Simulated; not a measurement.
# WSe: what a guessed cell relaxes into, part 4 of 4

The task: take a trial cell of WSe to zero force and stress.

DFT PBE, scalar-relativistic, plane waves, PAW.

**5. Changed: occupations.method methfessel_paxton, occupations.width 0.01**

Contents of input.yaml:

```yaml
crystal:
  lattice:
    - [0.0, 2.8403791523, 2.8403791523]
    - [2.8403791523, 0.0, 2.8403791523]
    - [2.8403791523, 2.8403791523, 0.0]
  atoms:
    - { symbol: W, position: [0.25, 0.25, 0.25], spin: 0.92 }
    - { symbol: Se, position: [0.0, 0.0, 0.0] }
basis:
  ecutwfc: 420
kpoints:
  mp_grid: { grid: [16, 16, 16] }
hamiltonian:
  xc: pbe
scf:
  occupations: { method: methfessel_paxton, width: 0.01 }
output:
  forces: true
  eigenvalues: true
  stress: true
magnetization:
  spin_polarized: true
relax:
  adjacent_minimum: "off"
  f_tol: 0.01
  max_steps: 80
  cell: { stress_tol: 0.05 }
```

On the command line:

```bash
$ dft run input.yaml --threads 1 --pin off --max-ram 2048MiB --backend cpu --events-out ev --progress --plain --runs-dir out
```

Log:

```text
Warning: RAYON_NUM_THREADS=1 ignored (pool sized by the plan → 1); use --threads N
Engine: dft, aarch64-unknown-linux-gnu
Pseudopotentials: kind: paw
Pseudopotential: W, paw, valence charge 14, recommended cutoff 420 eV (normal), W.paw
Pseudopotential: Se, paw, valence charge 16, recommended cutoff 420 eV (normal), Se.paw
Functional definition: PBE
  parameter kappa = 0.804
  parameter beta = 0.06672455060314922
  exchange = pbe_x(kappa = kappa, mu = beta*pi^2/3)
  correlation = pbe_c(beta = beta)
Crystal: 2 atoms, lattice volume = 45.831 Å³
Basis set: ecut = 420 eV, 893 PW (Γ), exchange–correlation on 54×54×54 points (8 copies of the dense FFT grid, shifted against one another)
Bands: 20, of which v1, the nominal top of the filled ones, is band 15 counted from 1 (14 counted from 0)
Symmetry: 24 space group operations
Space group: F-43m (ITA 216), of the structure as read, at distance tolerance 3.6e-5 Å
Magnetic group: BNS 216.74 (UNI 1576), of the structure as read, at distance tolerance 3.6e-5 Å
k-points: 145 of 4096 (time reversal used)
Non-local potential: W, projectors of the file, l = 0: 3, l = 1: 2, l = 2: 2, l = 3: 1
Non-local potential: Se, projectors of the file, l = 0: 2, l = 1: 2, l = 2: 3, l = 3: 1
PAW form: soft (Blöchl's): semilocal exchange-correlation on the pseudo side does not see the compensation charge
PAW one-centre angular grid: W, 590 points (default); XC on 64 Gauss nodes
PAW one-centre angular grid: Se, 590 points (default); XC on 64 Gauss nodes
Initial density: superposition of atomic densities (chi_scale 0.1, normalization cell)
Starting moments: Σ|m| = 0.92 μB on 1 of 2 sites
Initial wavefunctions: pseudopotential atomic-orbital guess
Functional: x = pbe(κ = 0.804, μ = 0.2195149727645171), c = pbe(β = 0.06672455060314922)
iter 1 solved again at ethr=1.15e-3 eV; its pass at ethr=3.10e-3 eV (dr2=3.45e-1 eV) is discarded
SCF iter   1: F=—  HF=-15851.675426 eV  |F-HF|=—  |Δ(HF+E_count)|=         —  Δρ=1.96e-2 (↑1.96e-2 ↓1.58e-2)  dr2=3.47e-1  dr2_m=1.98e-2  M=0.846 μB ∫|m|=0.877 μB  β_m=0.30  ethr=1.15e-3  ⟨swp⟩=1.0  Hψ=35710  notcnv=0
Mixer restart at iter 1: flushing history
preconditioner: auto → Kerker (q_TF=auto, 2.542 Å⁻¹)  [metal: Δε(μ)=0.001 eV  Ē_g=8.859 eV  σ=0.010 eV  W_gap=0.06  n_scr=14 (ndim 8)  ℏωp=19.0 eV  f_vac=0.000  D(μ)=4.54/eV (n_scr^D=58)]
spin=Collinear: Kerker preconditioning applied to the charge; magnetization (m = ρ↑ − ρ↓) channel mixes plain (no charge-response kernel on spin).
SCF iter   2: F=—  HF=-15851.729219 eV  |F-HF|=—  |Δ(HF+E_count)|=   5.38e-2  Δρ=1.52e-2 (↑1.52e-2 ↓1.22e-2)  dr2=2.09e-1  dr2_m=1.21e-2  M=0.851 μB ∫|m|=0.885 μB  β_m=0.65  ethr=1.15e-3  ⟨swp⟩=1.0  Hψ=5800  notcnv=0
SCF iter   3: F=—  HF=-15851.880840 eV  |F-HF|=—  |Δ(HF+E_count)|=         —  Δρ=7.81e-3 (↑7.81e-3 ↓3.97e-3)  dr2=2.89e-2  dr2_m=1.22e-2  M=1.093 μB ∫|m|=1.133 μB  β_m=0.65  ethr=6.95e-4  ⟨swp⟩=2.4  Hψ=8189  notcnv=0
Mixer restart at iter 3: flushing history
SCF iter   4: F=—  HF=-15851.879475 eV  |F-HF|=—  |Δ(HF+E_count)|=   1.37e-3  Δρ=5.19e-3 (↑5.19e-3 ↓3.25e-3)  dr2=9.29e-3  dr2_m=6.67e-3  M=1.189 μB ∫|m|=1.233 μB  β_m=0.79  ethr=9.63e-5  ⟨swp⟩=2.8  Hψ=11332  notcnv=0  defer=58
SCF iter   5: F=—  HF=-15851.881312 eV  |F-HF|=—  |Δ(HF+E_count)|=   1.84e-3  Δρ=8.13e-4 (↑6.23e-4 ↓8.13e-4)  dr2=1.44e-3  dr2_m=2.44e-5  M=1.284 μB ∫|m|=1.337 μB  β_m=0.74  ethr=3.10e-5  ⟨swp⟩=2.6  Hψ=11954  notcnv=0  defer=82
SCF iter   6: F=—  HF=-15851.881206 eV  |F-HF|=—  |Δ(HF+E_count)|=   1.06e-4  Δρ=3.96e-4 (↑3.96e-4 ↓3.91e-4)  dr2=3.26e-4  dr2_m=6.99e-6  M=1.291 μB ∫|m|=1.346 μB  β_m=0.86  ethr=4.81e-6  ⟨swp⟩=2.0  Hψ=11905  notcnv=0  defer=184
SCF iter   7: F=—  HF=-15851.881353 eV  |F-HF|=—  |Δ(HF+E_count)|=   1.47e-4  Δρ=2.61e-4 (↑2.61e-4 ↓2.27e-4)  dr2=7.12e-5  dr2_m=1.62e-5  M=1.291 μB ∫|m|=1.347 μB  β_m=0.93  ethr=1.09e-6  ⟨swp⟩=3.0  Hψ=11189  notcnv=0  defer=187
SCF iter   8: F=—  HF=-15851.881363 eV  |F-HF|=—  |Δ(HF+E_count)|=         —  Δρ=8.88e-5 (↑8.88e-5 ↓8.86e-5)  dr2=8.77e-6  dr2_m=2.24e-6  M=1.297 μB ∫|m|=1.354 μB  β_m=0.93  ethr=2.37e-7  ⟨swp⟩=2.0  Hψ=8375  notcnv=0  defer=188
Mixer restart at iter 8: flushing history
iteration 8: the input's own smearing fills from here on; a Gaussian of 0.01 eV has filled iterations ahead of it
SCF iter   9: F=—  HF=-15851.881369 eV  |F-HF|=—  |Δ(HF+E_count)|=   5.99e-6  S|Δr|=    0.00e0  Δρ=3.42e-5 (↑3.42e-5 ↓3.06e-5)  dr2=2.20e-6  dr2_m=1.65e-7  M=1.297 μB ∫|m|=1.354 μB  β_m=0.97  ethr=2.92e-8  ⟨swp⟩=2.0  Hψ=7059  notcnv=0  defer=188
SCF iter  10: F=—  HF=-15851.881371 eV  |F-HF|=—  |Δ(HF+E_count)|=   2.00e-6  S|Δr|=    0.00e0  Δρ=1.40e-5 (↑1.30e-5 ↓1.40e-5)  dr2=7.00e-7  dr2_m=2.51e-9  M=1.297 μB ∫|m|=1.354 μB  β_m=0.98  ethr=7.33e-9  ⟨swp⟩=2.9  Hψ=10066  notcnv=0  defer=188
SCF iter  11: F=—  HF=-15851.881371 eV  |F-HF|=—  |Δ(HF+E_count)|=   3.77e-7  S|Δr|=    0.00e0  Δρ=5.55e-6 (↑5.41e-6 ↓5.55e-6)  dr2=8.86e-8  dr2_m=1.66e-9  M=1.297 μB ∫|m|=1.354 μB  β_m=0.92  ethr=3.33e-10  ⟨swp⟩=5.0  Hψ=23717  notcnv=0
SCF iter  12: F=—  HF=-15851.881371 eV  |F-HF|=—  |Δ(HF+E_count)|=   2.07e-8  S|Δr|=    0.00e0  Δρ=2.42e-6 (↑2.42e-6 ↓2.21e-6)  dr2=6.68e-9  dr2_m=1.29e-9  M=1.297 μB ∫|m|=1.354 μB  β_m=0.89  ethr=2.95e-10  ⟨swp⟩=4.6  Hψ=20344  notcnv=0
SCF iter  13: F=-15851.881371 eV  HF=-15851.881371 eV  |F-HF|=2.33e-10  |Δ(HF+E_count)|=   3.29e-9  S|Δr|=    0.00e0  Δρ=5.46e-7 (↑4.63e-7 ↓5.46e-7)  dr2=1.37e-10  dr2_m=7.43e-11  M=1.297 μB ∫|m|=1.354 μB  ethr=2.23e-11  ⟨swp⟩=3.4  Hψ=16783  notcnv=0
SCF 1 converged in 13 iterations: F = -15851.881371 eV  dr2 = 1.37e-10
relax step   1: F+E_penalty+E_count = -15851.88137121 eV  Δ(F+E_penalty+E_count) = +0.000e0 eV  max|allowed force component| = 1.850e-17 eV/Å  Δτ_max = 0.0000 Å  P = -0.177 GPa  Ω = 45.831 Å³  (13 SCF iters, dr2 threshold 1.00e-7 eV, accepted)
Crystal: 2 atoms, lattice volume = 45.731 Å³
Initial density: handed on by an earlier stage of this run
Starting moments: Σ|m| = 0.92 μB on 1 of 2 sites; this step starts from the density that it was given
Initial wavefunctions: those handed on with the density
iter 1 solved again at ethr=4.36e-8 eV; its pass at ethr=3.10e-3 eV (dr2=1.31e-5 eV) is discarded
SCF iter   1: F=—  HF=-15851.881419 eV  |F-HF|=—  |Δ(HF+E_count)|=         —  Δρ=9.11e-5 (↑6.00e-5 ↓9.11e-5)  dr2=9.90e-6  dr2_m=1.07e-6  M=1.295 μB ∫|m|=1.352 μB  β_m=0.30  ethr=4.36e-8  ⟨swp⟩=2.0  Hψ=30593  notcnv=0
preconditioner: auto → Kerker (q_TF=auto, 2.543 Å⁻¹)  [metal: Δε(μ)=0.007 eV  Ē_g=8.758 eV  σ=0.010 eV  W_gap=0.45  n_scr=14 (ndim 8)  ℏωp=19.0 eV  f_vac=0.016  D(μ)=1.82/eV (n_scr^D=14)]
spin=Collinear: Kerker preconditioning applied to the charge; magnetization (m = ρ↑ − ρ↓) channel mixes plain (no charge-response kernel on spin).
SCF iter   2: F=—  HF=-15851.881418 eV  |F-HF|=—  |Δ(HF+E_count)|=   8.31e-7  S|Δr|=    0.00e0  Δρ=6.60e-5 (↑4.76e-5 ↓6.60e-5)  dr2=5.41e-6  dr2_m=6.09e-7  M=1.295 μB ∫|m|=1.352 μB  β_m=0.65  ethr=3.30e-8  ⟨swp⟩=1.0  Hψ=5800  notcnv=0
SCF iter   3: F=—  HF=-15851.881417 eV  |F-HF|=—  |Δ(HF+E_count)|=   8.24e-7  S|Δr|=    0.00e0  Δρ=1.23e-5 (↑1.23e-5 ↓1.11e-5)  dr2=4.08e-7  dr2_m=7.48e-9  M=1.295 μB ∫|m|=1.352 μB  β_m=0.82  ethr=1.80e-8  ⟨swp⟩=2.0  Hψ=6688  notcnv=0
SCF iter   4: F=-15851.881417 eV  HF=-15851.881417 eV  |F-HF|=2.33e-8  |Δ(HF+E_count)|=  5.20e-10  S|Δr|=    0.00e0  Δρ=4.13e-6 (↑3.94e-6 ↓4.13e-6)  dr2=3.62e-8  dr2_m=9.25e-10  M=1.295 μB ∫|m|=1.351 μB  ethr=2.60e-10  ⟨swp⟩=2.9  Hψ=19864  notcnv=0
SCF 2 converged in 4 iterations: F = -15851.881417 eV  dr2 = 3.62e-8
relax step   2: F+E_penalty+E_count = -15851.88141722 eV  Δ(F+E_penalty+E_count) = -4.601e-5 eV  max|allowed force component| = 1.735e-17 eV/Å  Δτ_max = 0.0000 Å  P = +0.080 GPa  Ω = 45.731 Å³  energy of the carried Pulay correction = +1.595e-5 eV  (4 SCF iters, dr2 threshold 7.81e-8 eV, accepted)
Crystal: 2 atoms, lattice volume = 45.762 Å³
iter 1 solved again at ethr=3.58e-9 eV; its pass at ethr=3.10e-3 eV (dr2=1.07e-6 eV) is discarded
SCF iter   1: F=—  HF=-15851.881420 eV  |F-HF|=—  |Δ(HF+E_count)|=         —  Δρ=3.10e-5 (↑2.00e-5 ↓3.10e-5)  dr2=7.78e-7  dr2_m=1.48e-7  M=1.296 μB ∫|m|=1.352 μB  β_m=0.30  ethr=3.58e-9  ⟨swp⟩=2.0  Hψ=30569  notcnv=0
preconditioner: auto → Kerker (q_TF=auto, 2.543 Å⁻¹)  [metal: Δε(μ)=0.007 eV  Ē_g=8.754 eV  σ=0.010 eV  W_gap=0.48  n_scr=14 (ndim 8)  ℏωp=19.0 eV  f_vac=0.016  D(μ)=1.74/eV (n_scr^D=14)]
spin=Collinear: Kerker preconditioning applied to the charge; magnetization (m = ρ↑ − ρ↓) channel mixes plain (no charge-response kernel on spin).
SCF iter   2: F=—  HF=-15851.881420 eV  |F-HF|=—  |Δ(HF+E_count)|=   4.97e-8  S|Δr|=    0.00e0  Δρ=2.25e-5 (↑1.58e-5 ↓2.25e-5)  dr2=4.07e-7  dr2_m=8.41e-8  M=1.296 μB ∫|m|=1.352 μB  β_m=0.65  ethr=2.59e-9  ⟨swp⟩=1.0  Hψ=5800  notcnv=0
SCF iter   3: F=—  HF=-15851.881420 eV  |F-HF|=—  |Δ(HF+E_count)|=   2.97e-8  S|Δr|=    0.00e0  Δρ=3.77e-6 (↑3.77e-6 ↓3.08e-6)  dr2=2.40e-8  dr2_m=1.56e-9  M=1.296 μB ∫|m|=1.352 μB  β_m=0.73  ethr=1.36e-9  ⟨swp⟩=2.0  Hψ=7096  notcnv=0
SCF iter   4: F=-15851.881420 eV  HF=-15851.881420 eV  |F-HF|=7.64e-10  |Δ(HF+E_count)|=   4.08e-9  S|Δr|=    0.00e0  Δρ=1.23e-6 (↑1.08e-6 ↓1.23e-6)  dr2=3.72e-9  dr2_m=4.97e-11  M=1.296 μB ∫|m|=1.352 μB  ethr=5.32e-11  ⟨swp⟩=4.0  Hψ=17145  notcnv=0
SCF 3 converged in 4 iterations: F = -15851.881420 eV  dr2 = 3.72e-9
relax step   3: F+E_penalty+E_count = -15851.88142000 eV  Δ(F+E_penalty+E_count) = -2.773e-6 eV  max|allowed force component| = 2.429e-17 eV/Å  Δτ_max = 0.0000 Å  P = +0.000 GPa  Ω = 45.762 Å³  energy of the carried Pulay correction = +1.099e-5 eV  (4 SCF iters, dr2 threshold 1.60e-8 eV, accepted)
Initial wavefunctions: pseudopotential atomic-orbital guess (no wavefunctions were taken with the density)
iter 1 solved again at ethr=3.52e-8 eV; its pass at ethr=3.10e-3 eV (dr2=1.06e-5 eV) is discarded
SCF iter   1: F=—  HF=-15851.881408 eV  |F-HF|=—  |Δ(HF+E_count)|=         —  Δρ=1.63e-6 (↑1.63e-6 ↓1.63e-6)  dr2=4.52e-9  dr2_m=8.92e-11  M=1.296 μB ∫|m|=1.352 μB  β_m=0.30  ethr=3.52e-8  ⟨swp⟩=3.2  Hψ=43125  notcnv=0
preconditioner: auto → Kerker (q_TF=auto, 2.543 Å⁻¹)  [metal: Δε(μ)=0.008 eV  Ē_g=8.754 eV  σ=0.010 eV  W_gap=0.49  n_scr=14 (ndim 8)  ℏωp=19.0 eV  f_vac=0.016  D(μ)=1.72/eV (n_scr^D=14)]
spin=Collinear: Kerker preconditioning applied to the charge; magnetization (m = ρ↑ − ρ↓) channel mixes plain (no charge-response kernel on spin).
SCF iter   2: F=—  HF=-15851.881408 eV  |F-HF|=—  |Δ(HF+E_count)|=   1.43e-7  S|Δr|=    0.00e0  Δρ=1.26e-6 (↑1.23e-6 ↓1.26e-6)  dr2=2.87e-9  dr2_m=4.74e-11  M=1.296 μB ∫|m|=1.352 μB  β_m=0.50  ethr=1.51e-11  ⟨swp⟩=3.0  Hψ=10805  notcnv=0
SCF iter   3: F=—  HF=-15851.881408 eV  |F-HF|=—  |Δ(HF+E_count)|=  2.76e-10  S|Δr|=    0.00e0  Δρ=6.18e-7 (↑5.88e-7 ↓6.18e-7)  dr2=1.07e-9  dr2_m=8.69e-12  M=1.296 μB ∫|m|=1.352 μB  β_m=0.70  ethr=9.56e-12  ⟨swp⟩=1.7  Hψ=8385  notcnv=0
SCF iter   4: F=—  HF=-15851.881408 eV  |F-HF|=—  |Δ(HF+E_count)|=  2.15e-10  S|Δr|=    0.00e0  Δρ=2.27e-7 (↑2.27e-7 ↓1.99e-7)  dr2=2.75e-11  dr2_m=2.23e-12  M=1.296 μB ∫|m|=1.352 μB  β_m=0.81  ethr=3.56e-12  ⟨swp⟩=2.0  Hψ=7419  notcnv=0
SCF iter   5: F=-15851.881408 eV  HF=-15851.881408 eV  |F-HF|=3.64e-12  |Δ(HF+E_count)|=  4.73e-11  S|Δr|=    0.00e0  Δρ=5.72e-8 (↑5.72e-8 ↓5.15e-8)  dr2=3.20e-12  dr2_m=1.08e-13  M=1.296 μB ∫|m|=1.352 μB  ethr=1.00e-12  ⟨swp⟩=5.0  Hψ=21558  notcnv=0
SCF 4 converged in 5 iterations: F = -15851.881408 eV  dr2 = 3.20e-12
relax step   4: F+E_penalty+E_count = -15851.88140774 eV  Δ(F+E_penalty+E_count) = +1.226e-5 eV  max|allowed force component| = 2.429e-17 eV/Å  Δτ_max = 0.0000 Å  P = +0.000 GPa  Ω = 45.762 Å³  stress off target by 1.61e-4 GPa  SCF on the basis re-selected at this cell (its energy is not comparable with the rows above)  (5 SCF iters)
basis re-selected at this cell: Δ(F+E_penalty+E_count) = +1.226e-5 eV, ΔP = +0.000 GPa vs the last step (what re-selecting the basis moved, of the pressure what is left beyond the Pulay correction that the steps carried, after the strain that the cell walked since its last selection, with what the two solves' SCF thresholds leave and, on support functions, any second-order correction that the steps lacked; it is no measure of the basis error at this ecutwfc). This SCF's stress stands 1.61e-4 GPa from its target on what of the cell is left free (relax.cell.stress_tol is 5.00e-2 GPa) and its largest allowed force component is 2.43e-17 eV/Å (relax.f_tol is 1.00e-2 eV/Å): within both
SCF converged after 5 iterations
Stability not checked: this state was not tested for a lower state beside it, because cold or Methfessel-Paxton smearing, or corrected tetrahedra, fill the levels in a way that the test cannot read (fill_not_monotonic; see scf.lower_state_search)
Magnetization: 1.2957 μB (15.6478 up, 14.3522 down)
Absolute magnetization: 1.3496 μB (∫|ρ↑−ρ↓|, with the PAW one-centre terms)
Spin contamination: 0.0092 ħ² per cell (⟨S²⟩ above its minimum at these occupations)
Per-site moments (μB) at R_I (Å): [(0.8014170685724934, 1.0141777398091243), (-0.00600180780387669, 1.0141777398091243)]
Free energy (F): -15851.881408 eV
Harris-Foulkes:  -15851.881408 eV  (|F-HF|=3.64e-12)
Internal energy: -15851.881431 eV  (E = F + TS)
E sigma→0 (E₀):  -15851.881414 eV
Entropy (-TS):   0.000024 eV (0.012 meV/atom)
Fermi energy:    12.422935 eV
--- Per-component energies (eV) ---
  E_band       = -558.732956
  E_kinetic    = 569.786584
  E_local      = -3510.920762  (includes V_loc(G=0)·N_el)
  E_nonlocal   = -590.207438
  E_hartree    = 1608.661568
  E_xc         = -369.284911
  E_vxc        = -334.699326  (∫ρ·V_xc dr)
  E_paw        = -10476.522600  (= ΣΔE_a)
  E_vpaw       = 89.985501  (= ΣTr[D̂ρ^β])
  E_aug_tail   = -0.000645  (compensation charges beyond the density's cutoff)
  E_ewald      = -3083.393226
  E_smearing   = 0.000024  (= −TS)
  E_closure    = 0.000000  (closes the sum)
  Σ components = -15851.881408   (vs F -15851.881408, Δ=0.00e0)
--- Forces (eV/Å), atoms counted from 1 ---
  atom   1  W      0.00000000    -0.00000000    -0.00000000
  atom   2  Se     0.00000000     0.00000000     0.00000000
  max |Σ_I F_I| component: 1.09e-16 eV/Å
--- Stress (GPa, compression-positive) ---
        0.000161       0.000000       0.000000
        0.000000       0.000161       0.000000
        0.000000      -0.000000       0.000161
  P = ⅓ Tr σ = 0.0002 GPa (0.002 kbar)
--- Band table (eV; the first three rows and the last of 290) ---
  k-point 0 ↑: bands = ["-61.7474", "-36.5659", "-36.5659", "-36.5659", "-36.5520", "-36.5520", "-26.1375", "-26.1375", "-26.1375", "-2.9199", "7.0717", "7.0717", "7.0717", "11.4194", "11.4194", "12.6667", "16.8363", "16.8363", "16.8363", "19.3419"]
  k-point 1 ↑: bands = ["-61.7474", "-36.5659", "-36.5659", "-36.5658", "-36.5520", "-36.5520", "-26.1393", "-26.1378", "-26.1378", "-2.8922", "6.9989", "7.0890", "7.0890", "11.4026", "11.4026", "12.8261", "16.6307", "16.8143", "16.8143", "19.1297"]
  k-point 2 ↑: bands = ["-61.7473", "-36.5658", "-36.5658", "-36.5655", "-36.5520", "-36.5520", "-26.1445", "-26.1386", "-26.1386", "-2.8124", "6.8130", "7.1375", "7.1375", "11.3655", "11.3655", "13.2561", "16.0500", "16.7090", "16.7090", "18.7143"]
  k-point 144 ↓: bands = ["-61.2884", "-36.5678", "-36.5676", "-36.5657", "-36.5567", "-36.5564", "-25.5572", "-25.5400", "-25.5333", "-1.8513", "6.7641", "6.9531", "8.2963", "10.8062", "12.0733", "13.2061", "13.9154", "15.2237", "19.6428", "19.7810"]
--- Relaxed structure (3 steps of the walk, 3 accepted, 1 SCFs on fresh bases) ---
  F+E_penalty+E_count = -15851.88140774 eV   max|allowed force component| = 2.429e-17 eV/Å   (the final SCF, on the basis selected at the relaxed cell)
  cell:  # Å, volume = 45.7624 Å³
    - [-3.948913325494083e-34, 2.838961411320845, 2.838961411320845]
    - [2.838961411320845, -1.7196880611022615e-33, 2.838961411320845]
    - [2.838961411320845, 2.838961411320845, -1.7833802115134564e-33]
  atoms:
    - { symbol: W, position: [0.25, 0.25, 0.25] }
    - { symbol: Se, position: [2.0341614704794375e-34, -2.147170441061629e-34, -2.9382332351369657e-34] }
```

It took 1.9 min on 1 thread of Arm Neoverse V1, shared host; peak memory 0.53 GiB.

```tsv
run	ending	energy change	pressure (GPa)	gap (eV)	abs. moment (μB)	force (eV/Å)	cycles	time
step 4	converged	0	0.0	0.00	1.33	0.00	-	2 min
variant	converged	0.0 meV/atom (σ→0)	0.0	0.00	1.35	0.00	26	1.9 min
```

Changing the smearing hardly moves the energy: 0.0 meV/atom.

**6. Results**

What follows sums up all 4 parts. Changes of volume or cell count from the first structure of part 1.

| quantity | value |
| --- | --- |
| symmetry at the end (tolerance 0.05 Å) | space group F-43m (No. 216) |
| conventional cell | a = 5.677 Å, b = 5.677 Å, c = 5.677 Å, α = 90.00°, β = 90.00°, γ = 90.00° |
| volume | 22.87 Å³/atom |
| energy over the elements | +1.01 eV/atom |
| gap on the mesh | none (metal) |
| total moment | 1.27 μB/cell |

In words: The space group F-43m (No. 216) is kept, and the volume per atom shrinks by 15.6 % from the first guess. The formation energy is positive, so the separate elements lie lower. No finished test with a distortion of lower symmetry is shown, so the end may be a saddle point. Spin-orbit coupling is left out for W. Other magnetic orders were not searched.
